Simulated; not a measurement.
# Ba8Zr8HO24 defect cell: relaxing the atoms and nudged elastic band, part 2 of 4

Aim: for Ba8Zr8HO24 defect cell, 5 runs in a chain (relaxing the atoms and nudged elastic band).

DFT PBE, scalar-relativistic, plane waves, PAW. The steps go on from the part before.

## Step 3: Relaxing the atoms

Against the reference cell of the series, H added.

Edit input.yaml of step 2 so:

```diff
@@ -46,3 +46,3 @@
     - { symbol: O, position: [0.5, 0.5, 0.75] }
-    - { symbol: H, position: [0.2321428571, 0.1154761905, 0.0] }
+    - { symbol: H, position: [0.1154761905, 0.2321428571, 0.0] }
 total_charge: 1
```

Run with:

```bash
> dft run input.yaml --threads 4 --pin off --max-ram 12288MiB --backend cpu --events-out ev --progress --plain --runs-dir out
```

What it wrote:

```text
Warning: RAYON_NUM_THREADS=4 ignored (pool sized by the plan → 4); use --threads N
Engine: dft, x86_64-unknown-linux-gnu
[... 6 set-up lines as earlier in the session ...]
  parameter kappa = 0.804
  parameter beta = 0.06672455060314922
  exchange = pbe_x(kappa = kappa, mu = beta*pi^2/3)
  correlation = pbe_c(beta = beta)
Crystal: 41 atoms, lattice volume = 592.704 Å³
Basis set: ecut = 420 eV, 11633 PW (Γ), exchange–correlation on 120×120×120 points (8 copies of the dense FFT grid, shifted against one another)
Bands: 201, of which v1, the nominal top of the filled ones, is band 160 counted from 1 (159 counted from 0)
Symmetry: 2 space group operations
Space group: Pm (ITA 6), of the structure as read, at distance tolerance 8.4e-5 Å
k-points: 2 of 8 (time reversal used)
Non-local potential: Ba, projectors of the file, l = 0: 3, l = 1: 2, l = 2: 2, l = 3: 2
Non-local potential: Zr, projectors of the file, l = 0: 3, l = 1: 2, l = 2: 2, l = 3: 2
Non-local potential: O, projectors of the file, l = 0: 2, l = 1: 2, l = 2: 1
Non-local potential: H, projectors of the file, l = 0: 2, l = 1: 1
PAW form: soft (Blöchl's): semilocal exchange-correlation on the pseudo side does not see the compensation charge
PAW one-centre angular grid: Ba, 194 points (default); XC on 64 Gauss nodes
PAW one-centre angular grid: Zr, 590 points (default); XC on 64 Gauss nodes
PAW one-centre angular grid: O, 110 points (default); XC on 64 Gauss nodes
PAW one-centre angular grid: H, 110 points (default); XC on 64 Gauss nodes
Initial density: superposition of atomic densities (neutral atoms scaled as one to the charged cell's electrons: chi_scale 0, normalization atom), corrected by the library's trained network
Initial wavefunctions: pseudopotential atomic-orbital guess
Functional: x = pbe(κ = 0.804, μ = 0.2195149727645171), c = pbe(β = 0.06672455060314922)
SCF iter   1: F=—  HF=-94783.433367 eV  |F-HF|=—  |Δ(HF+E_count)|=         —  Δρ=5.29e-3  dr2=1.82e-1  ethr=1.77e-3  ⟨swp⟩=6.0  Hψ=1716  notcnv=0  defer=37
preconditioner: auto → Resta (q_TF=auto, 2.462 Å⁻¹)  ε∞=3.7  [insulator: Δε(μ)=3.540 eV  Ē_g=16.150 eV  σ=0.020 eV  W_gap=1.00  n_scr=146 (ndim 8)  ℏωp=26.6 eV  f_vac=0.000  D(μ)=0.00/eV (n_scr^D=0)  ε∞_Penn≈3.7]
SCF iter   2: F=—  HF=-94783.387771 eV  |F-HF|=—  |Δ(HF+E_count)|=   4.56e-2  Δρ=1.89e-3  dr2=2.72e-2  ethr=5.69e-5  ⟨swp⟩=3.0  Hψ=812  notcnv=0  defer=68
SCF iter   3: F=—  HF=-94783.382908 eV  |F-HF|=—  |Δ(HF+E_count)|=   4.86e-3  Δρ=9.31e-4  dr2=6.94e-3  ethr=8.50e-6  ⟨swp⟩=2.0  Hψ=570  notcnv=0  defer=68
SCF iter   4: F=—  HF=-94783.380989 eV  |F-HF|=—  |Δ(HF+E_count)|=   1.92e-3  Δρ=2.62e-4  dr2=3.48e-4  ethr=2.17e-6  ⟨swp⟩=2.5  Hψ=662  notcnv=0  defer=68
SCF iter   5: F=—  HF=-94783.381108 eV  |F-HF|=—  |Δ(HF+E_count)|=   1.19e-4  Δρ=1.98e-4  dr2=1.99e-4  ethr=1.09e-7  ⟨swp⟩=2.0  Hψ=688  notcnv=0  defer=68
SCF iter   6: F=-94783.381074 eV  HF=-94783.381074 eV  |F-HF|=6.96e-7  |Δ(HF+E_count)|=   3.43e-5  Δρ=3.77e-5  dr2=7.47e-6  ethr=3.12e-9  ⟨swp⟩=16.5  Hψ=3103  notcnv=0
SCF 1 converged in 6 iterations: F = -94783.381074 eV  dr2 = 7.47e-6
relax step   1: F+E_penalty+E_count = -94783.38107448 eV  Δ(F+E_penalty+E_count) = +0.000e0 eV  max|allowed force component| = 4.307e0 eV/Å  Δτ_max = 0.0000 Å  (6 SCF iters, dr2 threshold 1.00e-5 eV, accepted)
Initial density: handed on by an earlier stage of this run
Initial wavefunctions: those handed on with the density
iter 1 solved again at ethr=2.83e-4 eV; its pass at ethr=3.10e-3 eV (dr2=9.06e-1 eV) is discarded
SCF iter   1: F=—  HF=-94784.421977 eV  |F-HF|=—  |Δ(HF+E_count)|=         —  Δρ=9.06e-3  dr2=9.34e-1  ethr=2.83e-4  ⟨swp⟩=1.0  Hψ=1556  notcnv=0  defer=54
preconditioner: auto → Resta (q_TF=auto, 2.462 Å⁻¹)  ε∞=3.7  [insulator: Δε(μ)=3.799 eV  Ē_g=16.160 eV  σ=0.020 eV  W_gap=1.00  n_scr=146 (ndim 8)  ℏωp=26.6 eV  f_vac=0.001  D(μ)=0.00/eV (n_scr^D=0)  ε∞_Penn≈3.7]
SCF iter   2: F=—  HF=-94784.216601 eV  |F-HF|=—  |Δ(HF+E_count)|=   2.05e-1  Δρ=4.25e-3  dr2=1.66e-1  ethr=2.83e-4  ⟨swp⟩=2.0  Hψ=536  notcnv=0  defer=54
SCF iter   3: F=—  HF=-94784.181131 eV  |F-HF|=—  |Δ(HF+E_count)|=   3.55e-2  Δρ=2.82e-3  dr2=4.71e-2  ethr=5.18e-5  ⟨swp⟩=3.0  Hψ=716  notcnv=0  defer=70
SCF iter   4: F=—  HF=-94784.171034 eV  |F-HF|=—  |Δ(HF+E_count)|=   1.01e-2  Δρ=6.42e-4  dr2=2.20e-3  ethr=1.47e-5  ⟨swp⟩=2.0  Hψ=580  notcnv=0  defer=70
SCF iter   5: F=—  HF=-94784.171169 eV  |F-HF|=—  |Δ(HF+E_count)|=   1.35e-4  Δρ=3.03e-4  dr2=4.78e-4  ethr=6.88e-7  ⟨swp⟩=2.0  Hψ=636  notcnv=0  defer=70
SCF iter   6: F=—  HF=-94784.171113 eV  |F-HF|=—  |Δ(HF+E_count)|=   5.58e-5  Δρ=1.00e-4  dr2=4.70e-5  ethr=3.13e-8  ⟨swp⟩=12.5  Hψ=2710  notcnv=0
SCF iter   7: F=-94784.171130 eV  HF=-94784.171127 eV  |F-HF|=2.62e-6  |Δ(HF+E_count)|=   1.39e-5  Δρ=2.76e-5  dr2=3.73e-6  ethr=1.47e-8  ⟨swp⟩=6.0  Hψ=1276  notcnv=0
SCF 2 converged in 7 iterations: F = -94784.171130 eV  dr2 = 3.73e-6
relax step   2: F+E_penalty+E_count = -94784.17112957 eV  Δ(F+E_penalty+E_count) = -7.901e-1 eV  max|allowed force component| = 6.907e-1 eV/Å  Δτ_max = 0.1950 Å  (7 SCF iters, dr2 threshold 1.00e-4 eV, accepted)
SCF iter   1: F=—  HF=-94784.269951 eV  |F-HF|=—  |Δ(HF+E_count)|=         —  Δρ=2.51e-3  dr2=6.06e-2  ethr=2.33e-4  ⟨swp⟩=4.0  Hψ=876  notcnv=0  defer=70
preconditioner: auto → Resta (q_TF=auto, 2.462 Å⁻¹)  ε∞=3.7  [insulator: Δε(μ)=3.956 eV  Ē_g=16.154 eV  σ=0.020 eV  W_gap=1.00  n_scr=146 (ndim 8)  ℏωp=26.6 eV  f_vac=0.000  D(μ)=0.00/eV (n_scr^D=0)  ε∞_Penn≈3.7]
SCF iter   2: F=—  HF=-94784.257343 eV  |F-HF|=—  |Δ(HF+E_count)|=   1.26e-2  Δρ=1.24e-3  dr2=1.06e-2  ethr=1.89e-5  ⟨swp⟩=2.0  Hψ=688  notcnv=0  defer=70
SCF iter   3: F=—  HF=-94784.254024 eV  |F-HF|=—  |Δ(HF+E_count)|=   3.32e-3  Δρ=7.21e-4  dr2=3.35e-3  ethr=3.32e-6  ⟨swp⟩=2.0  Hψ=569  notcnv=0  defer=70
SCF iter   4: F=—  HF=-94784.253388 eV  |F-HF|=—  |Δ(HF+E_count)|=   6.35e-4  Δρ=1.53e-4  dr2=1.16e-4  ethr=1.05e-6  ⟨swp⟩=2.0  Hψ=570  notcnv=0  defer=70
SCF iter   5: F=-94784.253385 eV  HF=-94784.253395 eV  |F-HF|=9.45e-6  |Δ(HF+E_count)|=   6.60e-6  Δρ=5.88e-5  dr2=1.65e-5  ethr=9.32e-9  ⟨swp⟩=11.5  Hψ=2401  notcnv=0
SCF 3 converged in 5 iterations: F = -94784.253385 eV  dr2 = 1.65e-5
relax step   3: F+E_penalty+E_count = -94784.25338546 eV  Δ(F+E_penalty+E_count) = -8.226e-2 eV  max|allowed force component| = 2.052e-1 eV/Å  Δτ_max = 0.0388 Å  (5 SCF iters, dr2 threshold 2.98e-5 eV, accepted)
[... 8 lines left out ...]
relax step   4: F+E_penalty+E_count = -94784.26648102 eV  Δ(F+E_penalty+E_count) = -1.310e-2 eV  max|allowed force component| = 8.415e-1 eV/Å  Δτ_max = 0.0452 Å  (6 SCF iters, dr2 threshold 2.63e-6 eV, accepted)
[... 7 lines left out ...]
relax step   5: F+E_penalty+E_count = -94784.28550172 eV  Δ(F+E_penalty+E_count) = -1.902e-2 eV  max|allowed force component| = 6.042e-1 eV/Å  Δτ_max = 0.0315 Å  (5 SCF iters, dr2 threshold 6.25e-5 eV, accepted)
[... 7 lines left out ...]
relax step   6: F+E_penalty+E_count = -94784.32951139 eV  Δ(F+E_penalty+E_count) = -4.401e-2 eV  max|allowed force component| = 2.317e-1 eV/Å  Δτ_max = 0.1294 Å  (5 SCF iters, dr2 threshold 1.00e-4 eV, accepted)
[... 8 lines left out ...]
relax step   7: F+E_penalty+E_count = -94784.37124320 eV  Δ(F+E_penalty+E_count) = -4.173e-2 eV  max|allowed force component| = 1.106e-1 eV/Å  Δτ_max = 0.1182 Å  (6 SCF iters, dr2 threshold 7.89e-6 eV, accepted)
[... 8 lines left out ...]
relax step   8: F+E_penalty+E_count = -94784.37917479 eV  Δ(F+E_penalty+E_count) = -7.932e-3 eV  max|allowed force component| = 1.989e-2 eV/Å  Δτ_max = 0.0521 Å  (6 SCF iters, dr2 threshold 1.80e-6 eV, accepted)
iter 1 solved again at ethr=2.78e-10 eV; its pass at ethr=3.10e-3 eV (dr2=8.90e-7 eV) is discarded
SCF iter   1: F=—  HF=-94784.379646 eV  |F-HF|=—  |Δ(HF+E_count)|=         —  Δρ=1.83e-5  dr2=8.86e-7  ethr=2.78e-10  ⟨swp⟩=3.0  Hψ=1452  notcnv=0
preconditioner: auto → Resta (q_TF=auto, 2.462 Å⁻¹)  ε∞=3.7  [insulator: Δε(μ)=4.011 eV  Ē_g=16.136 eV  σ=0.020 eV  W_gap=1.00  n_scr=146 (ndim 8)  ℏωp=26.6 eV  f_vac=0.000  D(μ)=0.00/eV (n_scr^D=0)  ε∞_Penn≈3.7]
SCF iter   2: F=—  HF=-94784.379175 eV  |F-HF|=—  |Δ(HF+E_count)|=   4.71e-4  Δρ=1.00e-5  dr2=3.07e-7  ethr=2.77e-10  ⟨swp⟩=3.0  Hψ=678  notcnv=0
SCF iter   3: F=—  HF=-94784.379175 eV  |F-HF|=—  |Δ(HF+E_count)|=   2.05e-7  Δρ=5.78e-6  dr2=1.11e-7  ethr=9.61e-11  ⟨swp⟩=2.0  Hψ=476  notcnv=0
SCF iter   4: F=-94784.379175 eV  HF=-94784.379175 eV  |F-HF|=3.94e-8  |Δ(HF+E_count)|=   1.36e-7  Δρ=4.45e-6  dr2=9.07e-8  ethr=3.13e-11  ⟨swp⟩=5.0  Hψ=1490  notcnv=0
SCF 9 converged in 4 iterations: F = -94784.379175 eV  dr2 = 9.07e-8
relax step   9: F+E_penalty+E_count = -94784.37917495 eV  Δ(F+E_penalty+E_count) = -1.651e-7 eV  max|allowed force component| = 2.000e-2 eV/Å  Δτ_max = 0.0000 Å  (4 SCF iters, accepted)
SCF converged after 4 iterations
Free energy (F): -94784.379175 eV
Harris-Foulkes:  -94784.379175 eV  (|F-HF|=3.94e-8)
Internal energy: -94784.379175 eV  (E = F + TS)
E sigma→0 (E₀):  -94784.379175 eV
Fermi energy:    11.604901 eV
--- Per-component energies (eV) ---
  E_band       = -765.818692
  E_kinetic    = 8266.626911
  E_local      = -15540.408035  (includes V_loc(G=0)·N_el)
  E_nonlocal   = 2208.107263
  E_hartree    = 5495.814151
  E_xc         = -4449.040197
  E_vxc        = -4924.379034  (∫ρ·V_xc dr)
  E_paw        = -69218.373877  (= ΣΔE_a)
  E_vpaw       = -1767.442400  (= ΣTr[D̂ρ^β])
  E_aug_tail   = 0.057909  (compensation charges beyond the density's cutoff)
  E_ewald      = -21547.163300
  E_smearing   = -0.000000  (= −TS)
  E_closure    = 0.000000  (closes the sum)
  E_deformation_potential = 20.489591  (in the stress; not in F)
  Σ components = -94784.379175   (vs F -94784.379175, Δ=0.00e0)
--- Forces (eV/Å), atoms counted from 1 ---
  atom   1  Ba    -0.00455616     0.00000638    -0.01051242
  atom   2  Ba    -0.00455616     0.00000638     0.01051242
  atom   3  Ba    -0.00224427    -0.00001624    -0.00731695
  atom   4  Ba    -0.00224427    -0.00001624     0.00731695
  atom   5  Ba     0.00266807    -0.00014475    -0.00772612
  atom   6  Ba     0.00266807    -0.00014475     0.00772612
  atom   7  Ba     0.00158975     0.00021999    -0.00369594
  atom   8  Ba     0.00158975     0.00021999     0.00369594
  atom   9  Zr     0.01999817     0.01763289     0.00000000
  atom  10  Zr     0.00416430     0.00453446     0.00000000
  atom  11  Zr     0.01918570    -0.01713646     0.00000000
  atom  12  Zr     0.00427569    -0.00459397     0.00000000
  atom  13  Zr    -0.01530362     0.01550338     0.00000000
  atom  14  Zr    -0.00740966     0.00042752     0.00000000
  atom  15  Zr    -0.01578554    -0.01502461     0.00000000
  atom  16  Zr    -0.00735388    -0.00071339     0.00000000
  atom  17  O      0.00557723    -0.00438622     0.00000000
  atom  18  O     -0.00122062    -0.00554517     0.00000000
  atom  19  O      0.00560679     0.00332151     0.00000000
  atom  20  O     -0.00143372     0.00558396     0.00000000
  atom  21  O     -0.00114717    -0.00063488     0.00000000
  atom  22  O      0.00007285     0.00960333     0.00000000
  atom  23  O     -0.00054227     0.00020064     0.00000000
  atom  24  O      0.00000519    -0.00952216     0.00000000
  atom  25  O     -0.01581951    -0.00012586     0.00000000
  atom  26  O      0.00690442     0.00026646     0.00000000
  atom  27  O      0.00439838    -0.00026034     0.00000000
  atom  28  O     -0.00925747     0.00023737     0.00000000
  atom  29  O      0.00847046    -0.00000609     0.00000000
  atom  30  O     -0.00409487    -0.00019704     0.00000000
  atom  31  O      0.00268549     0.00007151     0.00000000
  atom  32  O      0.00845721    -0.00016340     0.00000000
  atom  33  O      0.00067617     0.00136481     0.00290209
  atom  34  O      0.00067617     0.00136481    -0.00290209
  atom  35  O      0.00031535    -0.00138753     0.00291715
  atom  36  O      0.00031535    -0.00138753    -0.00291715
  atom  37  O      0.00172067    -0.00123739     0.00174821
  atom  38  O      0.00172067    -0.00123739    -0.00174821
  atom  39  O      0.00181057     0.00104786     0.00198991
  atom  40  O      0.00181057     0.00104786    -0.00198991
  atom  41  H     -0.01438296     0.00121275     0.00000000
  max |Σ_I F_I| component: 1.09e-5 eV/Å
--- Band table (eV) ---
  k-point 0: bands = ["-37.4379", "-37.4342", "-37.3250", "-37.3229", "-37.2326", "-37.2305", "-37.2224", "-37.2203", "-16.0192", "-15.7710", "-15.7412", "-15.7291", "-15.7059", "-15.6924", "-15.6732", "-15.6686", "-15.6422", "-15.6348", "-15.6213", "-15.6011", "-15.5821", "-15.5275", "-15.5007", "-15.4906", "-15.4654", "-15.4526", "-15.4519", "-15.4488", "-15.4385", "-15.4288", "-15.4164", "-15.4069", "-15.2079", "-15.1996", "-15.1805", "-15.1751", "-15.1409", "-15.1406", "-15.1167", "-15.1108", "-9.3018", "-6.5694", "-6.5057", "-6.4769", "-6.4589", "-6.3481", "-6.2756", "-6.2460", "-6.1987", "-6.1558", "-6.1191", "-6.0955", "-6.0635", "-5.7160", "-5.6327", "-5.6113", "-5.5956", "-5.5699", "-5.5658", "-5.5599", "-5.5274", "-5.4880", "-5.4754", "-5.4629", "-0.8504", "-0.8055", "-0.6642", "-0.6262", "-0.5977", "-0.5618", "-0.5507", "-0.5425", "-0.5174", "-0.4893", "-0.4693", "-0.4543", "-0.4390", "-0.4278", "-0.4070", "-0.3825", "-0.3666", "-0.3444", "-0.3137", "-0.2938", "-0.2868", "-0.2658", "-0.2426", "-0.2280", "3.4184", "5.4690", "6.2469", "6.3795", "6.4507", "6.4548", "6.4689", "6.4884", "6.4946", "6.5110", "6.5316", "6.5432", "6.5755", "6.6020", "6.6437", "6.6850", "6.8871", "7.0719", "7.1526", "7.2026", "7.2954", "7.3592", "7.3920", "7.4526", "7.4919", "7.5172", "7.5517", "7.6163", "7.6590", "7.6785", "7.6973", "7.7564", "7.7973", "7.8318", "7.8479", "7.9583", "7.9902", "8.0505", "8.0686", "8.1242", "8.2363", "8.2945", "8.3768", "8.4500", "8.5178", "8.5537", "8.6009", "8.6332", "8.6755", "8.7469", "8.7819", "8.8243", "8.8410", "8.8763", "8.8965", "8.9329", "8.9366", "8.9486", "8.9759", "9.0039", "9.0190", "9.0292", "9.0555", "9.0864", "9.1924", "9.2160", "9.3607", "9.4012", "9.4822", "9.5154", "9.5717", "9.5991", "13.6108", "13.6376", "13.6566", "13.8384", "13.8594", "13.8793", "14.7447", "14.8647", "14.8716", "14.9664", "15.0055", "15.0236", "15.1200", "15.1329", "15.1778", "15.2114", "15.2435", "15.2647", "15.2900", "15.3249", "15.5531", "15.7015", "15.7455", "15.7636", "15.7975", "15.8270", "16.1942", "16.3644", "16.4230", "16.4385", "16.5510", "16.6285", "16.6636", "16.7497", "16.7773", "16.7938", "16.8515", "16.8676", "16.9839", "17.1827", "17.2002"]
  k-point 1: bands = ["-37.4379", "-37.4342", "-37.3250", "-37.3229", "-37.2326", "-37.2305", "-37.2224", "-37.2203", "-16.0192", "-15.7710", "-15.7411", "-15.7291", "-15.7059", "-15.6924", "-15.6733", "-15.6685", "-15.6421", "-15.6349", "-15.6213", "-15.6012", "-15.5821", "-15.5275", "-15.5007", "-15.4906", "-15.4654", "-15.4526", "-15.4519", "-15.4488", "-15.4385", "-15.4289", "-15.4164", "-15.4068", "-15.2079", "-15.1996", "-15.1805", "-15.1751", "-15.1409", "-15.1406", "-15.1167", "-15.1108", "-9.3018", "-6.5694", "-6.5058", "-6.4768", "-6.4589", "-6.3481", "-6.2756", "-6.2460", "-6.1988", "-6.1558", "-6.1191", "-6.0955", "-6.0635", "-5.7160", "-5.6327", "-5.6110", "-5.5958", "-5.5700", "-5.5658", "-5.5600", "-5.5272", "-5.4879", "-5.4755", "-5.4629", "-0.8505", "-0.8055", "-0.6642", "-0.6262", "-0.5977", "-0.5618", "-0.5507", "-0.5425", "-0.5174", "-0.4893", "-0.4693", "-0.4544", "-0.4390", "-0.4278", "-0.4070", "-0.3825", "-0.3666", "-0.3444", "-0.3137", "-0.2937", "-0.2868", "-0.2657", "-0.2426", "-0.2281", "3.4184", "5.4690", "6.2469", "6.3795", "6.4507", "6.4549", "6.4689", "6.4885", "6.4946", "6.5109", "6.5317", "6.5432", "6.5755", "6.6021", "6.6437", "6.6847", "6.8872", "7.0720", "7.1526", "7.2026", "7.2955", "7.3591", "7.3922", "7.4525", "7.4917", "7.5172", "7.5517", "7.6164", "7.6590", "7.6785", "7.6973", "7.7563", "7.7973", "7.8318", "7.8479", "7.9584", "7.9901", "8.0504", "8.0687", "8.1242", "8.2362", "8.2947", "8.3763", "8.4503", "8.5179", "8.5538", "8.6008", "8.6332", "8.6756", "8.7468", "8.7819", "8.8244", "8.8410", "8.8762", "8.8966", "8.9327", "8.9366", "8.9487", "8.9760", "9.0038", "9.0190", "9.0292", "9.0555", "9.0864", "9.1923", "9.2163", "9.3606", "9.4012", "9.4821", "9.5154", "9.5717", "9.5991", "13.6106", "13.6378", "13.6567", "13.8384", "13.8595", "13.8793", "14.7432", "14.8647", "14.8724", "14.9665", "15.0057", "15.0235", "15.1200", "15.1329", "15.1779", "15.2114", "15.2435", "15.2646", "15.2900", "15.3249", "15.5532", "15.7015", "15.7455", "15.7634", "15.7976", "15.8270", "16.1944", "16.3644", "16.4229", "16.4386", "16.5511", "16.6285", "16.6636", "16.7497", "16.7774", "16.7936", "16.8514", "16.8677", "16.9840", "17.1827", "17.2000"]
--- Relaxed structure (9 steps of the walk, 9 accepted, 0 SCFs on fresh bases) ---
  F+E_penalty+E_count = -94784.37917495 eV   max|allowed force component| = 2.000e-2 eV/Å
  atoms:
    - { symbol: Ba, position: [0.2572332194271357, 0.24959134581246295, 0.26426103103367643] }
    - { symbol: Ba, position: [0.2572332194271357, 0.24959134581246295, 0.7357389689663238] }
    - { symbol: Ba, position: [0.2537266153153826, 0.749561216942308, 0.2576921616726177] }
    - { symbol: Ba, position: [0.2537266153153826, 0.749561216942308, 0.7423078383273823] }
    - { symbol: Ba, position: [0.7491059754022685, 0.2495642978230864, 0.25362323201061077] }
    - { symbol: Ba, position: [0.7491059754022685, 0.2495642978230864, 0.7463767679893892] }
    - { symbol: Ba, position: [0.7446959069108443, 0.7495544695950809, 0.2548460132268839] }
    - { symbol: Ba, position: [0.7446959069108443, 0.7495544695950809, 0.7451539867731161] }
    - { symbol: Zr, position: [-0.0020970571447152726, -0.01446449213461006, 0.0] }
    - { symbol: Zr, position: [-0.0002110968041997252, -0.0010295515579139022, 0.5] }
    - { symbol: Zr, position: [-0.002002434777101841, 0.5135211136214073, 0.0] }
    - { symbol: Zr, position: [-0.00020461853021474795, 0.5001551833547235, 0.5] }
    - { symbol: Zr, position: [0.4961794052118952, 0.001738713220321743, 0.0] }
    - { symbol: Zr, position: [0.501929602253573, -0.000902180732081394, 0.5] }
    - { symbol: Zr, position: [0.49623713136479947, 0.49742550950971937, 0.0] }
    - { symbol: Zr, position: [0.5019416832226168, 0.5000546596568161, 0.5] }
    - { symbol: O, position: [0.24594936043709678, 0.04052390641057314, 0.0] }
    - { symbol: O, position: [0.2508702499552128, -0.01106838754701127, 0.5] }
    - { symbol: O, position: [0.2460259666183154, 0.4587886537427538, 0.0] }
    - { symbol: O, position: [0.2508881016520274, 0.5102089695934431, 0.5] }
    - { symbol: O, position: [0.7514106423847747, -0.023235679505561452, 0.0] }
    - { symbol: O, position: [0.7500677927527418, 0.010934208973870704, 0.5] }
    - { symbol: O, position: [0.7514593659283318, 0.5223815478236207, 0.0] }
    - { symbol: O, position: [0.7500847448756862, 0.48820557259351416, 0.5] }
    - { symbol: O, position: [-0.01766513379271488, 0.24955037215612091, 0.0] }
    - { symbol: O, position: [0.011869283292554446, 0.24955857697649983, 0.5] }
    - { symbol: O, position: [0.03782734562550839, 0.749554851176848, 0.0] }
    - { symbol: O, position: [-0.01111196326991259, 0.7495570205520602, 0.5] }
    - { symbol: O, position: [0.5301808620462698, 0.24958379566471198, 0.0] }
    - { symbol: O, position: [0.49108165817042426, 0.24957973710050596, 0.5] }
    - { symbol: O, position: [0.4707947473519308, 0.7495948226164084, 0.0] }
    - { symbol: O, position: [0.5121901909882492, 0.749577738772072, 0.5] }
    - { symbol: O, position: [-0.0010619937681253103, -0.0020458309473255195, 0.2485541566075771] }
    - { symbol: O, position: [-0.0010619937681253103, -0.0020458309473255195, 0.7514458433924232] }
    - { symbol: O, position: [-0.0010074512474146937, 0.5011373509342433, 0.24855711320965046] }
    - { symbol: O, position: [-0.0010074512474146937, 0.5011373509342433, 0.7514428867903497] }
    - { symbol: O, position: [0.49921810219224366, -0.0006393789755136184, 0.24986751562878592] }
    - { symbol: O, position: [0.49921810219224366, -0.0006393789755136184, 0.750132484371214] }
    - { symbol: O, position: [0.49925893115005143, 0.4998143673895724, 0.24987012012771292] }
    - { symbol: O, position: [0.49925893115005143, 0.4998143673895724, 0.7501298798722872] }
    - { symbol: H, position: [0.09944174992207948, 0.2492725179133571, 0.0] }
```

Run time: 49 s. Hardware: 4 threads of Intel Xeon 6975P-C (Granite Rapids), shared host; peak memory 1.5 GiB.

The steps of the relaxation:

| step | energy from step 1 (eV/cell) | largest force component (eV/Å) |
| --- | --- | --- |
| 1 | 0.0000 | 4.3071 |
| 2 | -0.7901 | 0.6907 |
| 3 | -0.8723 | 0.2052 |
| 4 | -0.8854 | 0.8415 |
| 5 | -0.9044 | 0.6042 |
| 6 | -0.9484 | 0.2316 |
| 7 | -0.9902 | 0.1106 |
| 8 | -0.9981 | 0.0199 |
| 9 | -0.9981 | 0.0200 |

Step 1 is the start.

(Part 2 of 4 ends here.)
